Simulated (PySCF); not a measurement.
# BrClGaH: NMR shifts and electronic excitations at several levels of theory, part 2 of 2

PySCF 2.14.0. Atoms count from 0. The steps go on from the part before.

## 8. Shielding tensors: PBE0/pcSseg-0

What the job is given:

```
{"job": {"kind": "nmr", "xc": "PBE0", "basis": "pcSseg-0", "pop": true}, "charge": 0, "multiplicity": 1}
Cl    -1.563330    -1.340613     0.004015
Ga    -0.051685     0.167976     0.002815
Br     2.085641    -0.601406    -0.000341
H     -0.412449     1.673223     0.006005
```

With the program's defaults for keys left out, this is: GIAO PBE0/pcSseg-0 NMR shielding, non-relativistic, gas phase.

The program printed:

```text
coarse grid: 23536 points
cycle   1  E = -4953.5347381425  dE = -2.509e+00  |g| = 3.728e-01  |ddm| = 2.217e+00
cycle   2  E = -4953.5254916714  dE =  9.246e-03  |g| = 4.118e-01  |ddm| = 1.426e+00
cycle   3  E = -4953.5809932800  dE = -5.550e-02  |g| = 3.326e-02  |ddm| = 7.603e-01
cycle   4  E = -4953.5812357683  dE = -2.425e-04  |g| = 9.204e-03  |ddm| = 6.175e-02
cycle   5  E = -4953.5812589107  dE = -2.314e-05  |g| = 2.307e-03  |ddm| = 1.818e-02
cycle   6  E = -4953.5812604431  dE = -1.532e-06  |g| = 5.037e-04  |ddm| = 5.180e-03
final grid: 43488 points
cycle   7  E = -4953.5812370299  dE = -1.185e-08  |g| = 5.459e-04  |ddm| = 2.036e-03
cycle   8  E = -4953.5812370128  dE =  1.711e-08  |g| = 5.954e-04  |ddm| = 2.103e-03
cycle   9  E = -4953.5812371281  dE = -1.153e-07  |g| = 1.981e-05  |ddm| = 1.092e-03
cycle  10  E = -4953.5812371282  dE = -1.128e-10  |g| = 4.259e-06  |ddm| = 3.941e-05
converged SCF energy = -4953.5812371282

GIAO shielding tensors (ppm)
atom      isotropic    diamagn.    paramagn.     s11        s22        s33       span
  0 Cl     800.316    1146.916    -346.600    542.949    910.740    947.258    404.308
  1 Ga    1461.443    2631.538   -1170.096   1413.804   1418.634   1551.890    138.085
  2 Br    2379.854    3119.520    -739.666   1824.071   2631.255   2684.237    860.167
  3 H       25.664      27.403      -1.740     19.036     19.388     38.567     19.532
```

It took 3.5 s on 1 thread of Arm Neoverse V2, shared host; peak memory 0.39 GiB.

Key values: δ Cl0 152, Ga1 453, Br2 179, H3 7.17 ppm.

## 9. Shielding tensors: PBE0/pcSseg-3

What the job is given:

```
{"job": {"kind": "nmr", "xc": "PBE0", "basis": "pcSseg-3", "pop": true}, "charge": 0, "multiplicity": 1}
Cl    -1.563330    -1.340613     0.004015
Ga    -0.051685     0.167976     0.002815
Br     2.085641    -0.601406    -0.000341
H     -0.412449     1.673223     0.006005
```

Method: GIAO PBE0/pcSseg-3 NMR shielding, non-relativistic, gas phase.

The program printed:

```text
coarse grid: 23536 points
cycle   1  E = -4959.2500314695  dE = -1.689e+00  |g| = 1.429e+00  |ddm| = 2.052e+00
cycle   2  E = -4959.1350865825  dE =  1.149e-01  |g| = 1.709e+00  |ddm| = 8.664e-01
cycle   3  E = -4959.3424846937  dE = -2.074e-01  |g| = 3.266e-01  |ddm| = 5.775e-01
cycle   4  E = -4959.3496466254  dE = -7.162e-03  |g| = 7.034e-02  |ddm| = 9.170e-02
cycle   5  E = -4959.3498390838  dE = -1.925e-04  |g| = 1.000e-02  |ddm| = 2.053e-02
cycle   6  E = -4959.3498554162  dE = -1.633e-05  |g| = 2.707e-03  |ddm| = 9.019e-03
cycle   7  E = -4959.3498572752  dE = -1.859e-06  |g| = 5.131e-04  |ddm| = 2.495e-03
final grid: 43488 points
cycle   8  E = -4959.3497728061  dE = -3.094e-07  |g| = 5.843e-04  |ddm| = 2.415e-03
cycle   9  E = -4959.3497727786  dE =  2.748e-08  |g| = 7.374e-04  |ddm| = 8.000e-04
cycle  10  E = -4959.3497728762  dE = -9.758e-08  |g| = 1.119e-04  |ddm| = 4.188e-04
cycle  11  E = -4959.3497728772  dE = -9.813e-10  |g| = 1.853e-05  |ddm| = 3.663e-05
converged SCF energy = -4959.3497728772

GIAO shielding tensors (ppm)
atom      isotropic    diamagn.    paramagn.     s11        s22        s33       span
  0 Cl     812.174    1147.613    -335.439    588.672    895.313    952.538    363.866
  1 Ga    1311.665    2637.928   -1326.262   1204.439   1302.927   1427.630    223.192
  2 Br    2411.952    3123.037    -711.085   1941.343   2518.025   2776.486    835.143
  3 H       24.709      26.988      -2.279     17.588     19.159     37.378     19.790
```

Run time: 39 s. Hardware: 1 thread of Arm Neoverse V2, shared host; peak memory 1.1 GiB.

This run: δ Cl0 130, Ga1 408, Br2 182, H3 6.46 ppm.

## 10. TDDFT and polarisability: HF/def2-SVPD

What the job is given:

```
{"job": {"kind": "uv", "xc": "HF", "basis": "def2-SVPD", "ip": true}, "charge": 0, "multiplicity": 1}
Cl    -1.563330    -1.340613     0.004015
Ga    -0.051685     0.167976     0.002815
Br     2.085641    -0.601406    -0.000341
H     -0.412449     1.673223     0.006005
```

With the program's defaults for keys left out, this is: TDDFT HF/def2-SVPD, vertical, gas phase, core orbitals frozen in the response.

The program printed:

```text
final grid: 43488 points
cycle   1  E = -4955.1148604132  dE = -1.498e+00  |g| = 3.873e-01  |ddm| = 2.323e+00
cycle   2  E = -4955.1564368668  dE = -4.158e-02  |g| = 2.444e-01  |ddm| = 7.879e-01
cycle   3  E = -4955.1675485432  dE = -1.111e-02  |g| = 3.718e-02  |ddm| = 2.741e-01
cycle   4  E = -4955.1680554585  dE = -5.069e-04  |g| = 1.233e-02  |ddm| = 8.055e-02
cycle   5  E = -4955.1681286345  dE = -7.318e-05  |g| = 2.580e-03  |ddm| = 3.013e-02
cycle   6  E = -4955.1681319748  dE = -3.340e-06  |g| = 7.483e-04  |ddm| = 4.964e-03
cycle   7  E = -4955.1681323490  dE = -3.742e-07  |g| = 2.526e-04  |ddm| = 1.503e-03
cycle   8  E = -4955.1681324054  dE = -5.642e-08  |g| = 6.185e-05  |ddm| = 7.328e-04
cycle   9  E = -4955.1681324076  dE = -2.230e-09  |g| = 1.430e-05  |ddm| = 1.477e-04
cycle  10  E = -4955.1681324077  dE = -1.073e-10  |g| = 3.244e-06  |ddm| = 3.944e-05
converged SCF energy = -4955.1681324077

Static polarisability (au): isotropic 58.165, principal 46.355 57.579 70.561

Singlet excitations
state   eV       nm        f      main configurations
  1   6.9850    177.5   0.00277   H->L 0.78, H-2->L 0.13
  2   7.3647    168.3   0.00041   H-2->L 0.73, H->L 0.14
  3   7.5520    164.2   0.03033   H-1->L 0.35, H->L+2 0.24, H->L+1 0.20
  4   7.6274    162.6   0.06008   H-1->L 0.50, H->L+2 0.16, H->L+1 0.14
  5   7.7365    160.3   0.03469   H-1->L+2 0.39, H-1->L+1 0.33
  6   8.3770    148.0   0.21169   H-2->L+2 0.30, H-2->L+1 0.27, H-2->L+3 0.09
  7   8.6064    144.1   0.05386   H-3->L 0.81
  8   8.6433    143.4   0.02370   H-5->L 0.25, H-4->L 0.16, H-3->L+1 0.16
  9   8.7203    142.2   0.00079   H-4->L 0.69, H-5->L 0.16
 10   8.8680    139.8   0.08494   H-5->L 0.47, H-3->L+1 0.15, H-3->L+2 0.12

Triplet excitations (Tamm-Dancoff, eV): 6.4753 6.7435 6.8656 7.0148
Vertical ionisation energy (delta-SCF) = 10.2726 eV
```

Wall time 11 s (1 thread of Arm Neoverse V2, shared host); peak memory 0.5 GiB.

Frontier orbitals and where they lie:

| orbital | eV | atoms |
| --- | --- | --- |
| HOMO−3 | -13.03 | Cl0 86 %, Ga1 9 %, Br2 5 % |
| HOMO−2 | -12.27 | Cl0 52 %, Br2 22 %, Ga1 16 % |
| HOMO−1 | -11.88 | Br2 85 %, Ga1 9 %, Cl0 6 % |
| HOMO | -11.63 | Br2 83 %, Ga1 8 %, Cl0 6 % |
| LUMO | 0.95 | Ga1 57 %, Br2 18 %, Cl0 13 % |
| LUMO+1 | 1.22 | Ga1 78 %, Br2 12 %, Cl0 7 % |
| LUMO+2 | 1.96 | Ga1 37 %, Br2 31 %, H3 18 % |

With each of the 10 states as a Gaussian band of 0.4 eV half-width at 1/e, the curve within the window shown has maxima at 146 nm (ε 12,000) L/(mol cm). Beyond the last state computed it falls off for lack of states. The curve at chosen wavelengths:

(nm, ε (L/mol/cm)): (135, 2616), (137, 4549), (140, 7981), (142, 10132), (144, 11695), (147, 12069), (149, 10891), (151, 9057), (154, 6547), (156, 5658), (158, 5371), (161, 5327), (163, 5087), (165, 4530), (167, 3729), (170, 2415), (172, 1663), (174, 1087), (177, 542), (179, 338), (181, 214), (184, 112), (186, 74), (188, 49), (191, 25), (193, 16)

Further results of this job:

```
           property  computed
  dipole moment (D)      1.83
polarisability (Å³)      8.62
 HOMO–LUMO gap (eV)     12.58
      −ε(HOMO) (eV)     11.63
```

## 11. TDDFT and polarisability: LDA/def2-SVPD

What the job is given:

```
{"job": {"kind": "uv", "xc": "LDA", "basis": "def2-SVPD", "ip": true}, "charge": 0, "multiplicity": 1}
Cl    -1.563330    -1.340613     0.004015
Ga    -0.051685     0.167976     0.002815
Br     2.085641    -0.601406    -0.000341
H     -0.412449     1.673223     0.006005
```

Level: TDDFT LDA/def2-SVPD, vertical, gas phase, core orbitals frozen in the response.

The program printed:

```text
coarse grid: 23536 points
cycle   1  E = -4951.0788443247  dE = -1.347e+00  |g| = 8.352e-01  |ddm| = 2.519e+00
cycle   2  E = -4950.8317279124  dE =  2.471e-01  |g| = 1.411e+00  |ddm| = 2.169e+00
cycle   3  E = -4951.1569614899  dE = -3.252e-01  |g| = 1.985e-01  |ddm| = 1.667e+00
cycle   4  E = -4951.1680962744  dE = -1.113e-02  |g| = 4.385e-02  |ddm| = 2.918e-01
cycle   5  E = -4951.1686822598  dE = -5.860e-04  |g| = 8.537e-03  |ddm| = 6.620e-02
cycle   6  E = -4951.1686994914  dE = -1.723e-05  |g| = 3.801e-03  |ddm| = 1.779e-02
cycle   7  E = -4951.1687039232  dE = -4.432e-06  |g| = 6.228e-04  |ddm| = 6.029e-03
final grid: 43488 points
cycle   8  E = -4951.1686664151  dE =  2.338e-07  |g| = 1.146e-03  |ddm| = 2.775e-03
cycle   9  E = -4951.1686654117  dE =  1.003e-06  |g| = 2.103e-03  |ddm| = 4.548e-03
cycle  10  E = -4951.1686668326  dE = -1.421e-06  |g| = 1.589e-04  |ddm| = 2.955e-03
cycle  11  E = -4951.1686668363  dE = -3.734e-09  |g| = 1.945e-05  |ddm| = 1.549e-04
cycle  12  E = -4951.1686668364  dE = -7.094e-11  |g| = 6.945e-06  |ddm| = 3.221e-05
converged SCF energy = -4951.1686668364

Static polarisability (au): isotropic 67.493, principal 50.167 66.699 85.613

Singlet excitations
state   eV       nm        f      main configurations
  1   4.6779    265.0   0.00020   H->L 1.00
  2   5.0633    244.9   0.00077   H-2->L 1.00
  3   5.2287    237.1   0.01266   H-1->L 0.61, H->L+1 0.32
  4   5.4348    228.1   0.04867   H->L+1 0.66, H-1->L 0.28
  5   5.5627    222.9   0.00424   H-1->L+1 0.99
  6   5.8492    212.0   0.07501   H-2->L+1 0.87
  7   6.0402    205.3   0.02779   H-3->L 0.92
  8   6.2710    197.7   0.02039   H-3->L+1 0.99
  9   6.5607    189.0   0.00262   H-4->L 0.96
 10   6.7344    184.1   0.00436   H-5->L 0.96

Triplet excitations (Tamm-Dancoff, eV): 4.5736 4.7643 4.9157 5.0007
Vertical ionisation energy (delta-SCF) = 10.8905 eV
Vertical electron affinity (delta-SCF) = 0.3545 eV
```

It took 37 s on 1 thread of Arm Neoverse V2, shared host; peak memory 0.41 GiB.

Key values: HOMO -7.55 eV, LUMO -2.93 eV; lowest singlet 4.68 eV.

## 12. Side by side: NMR shifts

Shifts (ppm), with basis size and wall time:

```
             run    H3  Cl0  Ga1  Br2  functions   time
     PBE0/6-31G*  6.93  109  350   95         84  5.8 s
   PBE0/def2-SVP  6.35  148  379  177         87  5.2 s
  PBE0/def2-TZVP  6.61  127  395  177        139   11 s
    PBE0/cc-pVDZ  6.51  134  353  179         77  5.7 s
    PBE0/cc-pVTZ  6.50  136  380  183        134   12 s
PBE0/aug-cc-pVDZ  6.74  135  333  176        108  8.2 s
   PBE0/pcSseg-0  7.17  152  453  179         65  3.5 s
   PBE0/pcSseg-3  6.46  130  408  182        291   39 s
```

## 13. Side by side: electronic excitations

Excitations and ground-state properties, with basis size and wall time:

```csv
run,lowest singlet (eV),brightest (eV),f,gap (eV),α (Å³),μ (D),functions,time
HF/def2-SVPD,6.99,8.38,0.212,12.58,8.62,1.83,114,11 s
LDA/def2-SVPD,4.68,5.85,0.075,4.62,10.00,1.61,114,37 s
```

## 14. Summary of results

This closing draws on all 2 parts.

| quantity | value |
| --- | --- |
| ¹H shifts against TMS (PBE0/6-31G*) | 6.93 ppm |
| ³⁵Cl shifts against HCl (PBE0/6-31G*) | 109 ppm |
| ⁷¹Ga shifts against GaH4- (PBE0/6-31G*) | 350 ppm |
| ⁷⁹Br shifts against HBr (PBE0/6-31G*) | 95 ppm |
| lowest singlet (HF/def2-SVPD) | 6.99 eV (178 nm), f = 0.003 |
| brightest single state of those computed | state 6, 8.38 eV, f = 0.212 |
| lowest triplet | 6.48 eV |
| vertical ionisation energy (ΔSCF) | 10.27 eV |
| range of the shift of Ga1 | 333 to 453 ppm |
| range of the lowest singlet | 4.68 to 6.99 eV |

Single values in the summary come from the first sound run of each kind (PBE0/6-31G*; HF/def2-SVPD), which need not be the best level. At PBE0/6-31G*: The widest tensor belongs to Br2: span 732 ppm, with a paramagnetic part of -635 ppm. The first singlet state (HOMO→LUMO 0.78, HOMO−2→LUMO 0.13) lies at 6.99 eV and is weak; of the 10 states computed, the strongest absorption comes from state 6 at 8.38 eV (the last state computed absorbs too, and its partners may lie past the list). The lowest triplet lies 0.51 eV below the lowest singlet (triplets in Tamm-Dancoff, singlets in full TDDFT). The orbital energy would give 11.63 eV for ionisation, ΔSCF gives 10.27 eV. Across the 8 runs the shift of Ga1 moves most, between 333 (PBE0/aug-cc-pVDZ) and 453 ppm (PBE0/pcSseg-0). Part of that comes from the computed reference. The lowest singlet runs from 4.68 eV (LDA/def2-SVPD) to 6.99 eV (HF/def2-SVPD), while the orbital gap spans 4.62 to 12.58 eV: the excitation energy moves far less from run to run than the orbital gap does. The lowest state need not be the same one in every run. The runs solved for a few states only, so the brightest column depends on that window. Spin-orbit coupling is left out, which matters for shieldings and couplings at and beside the heavy atoms.
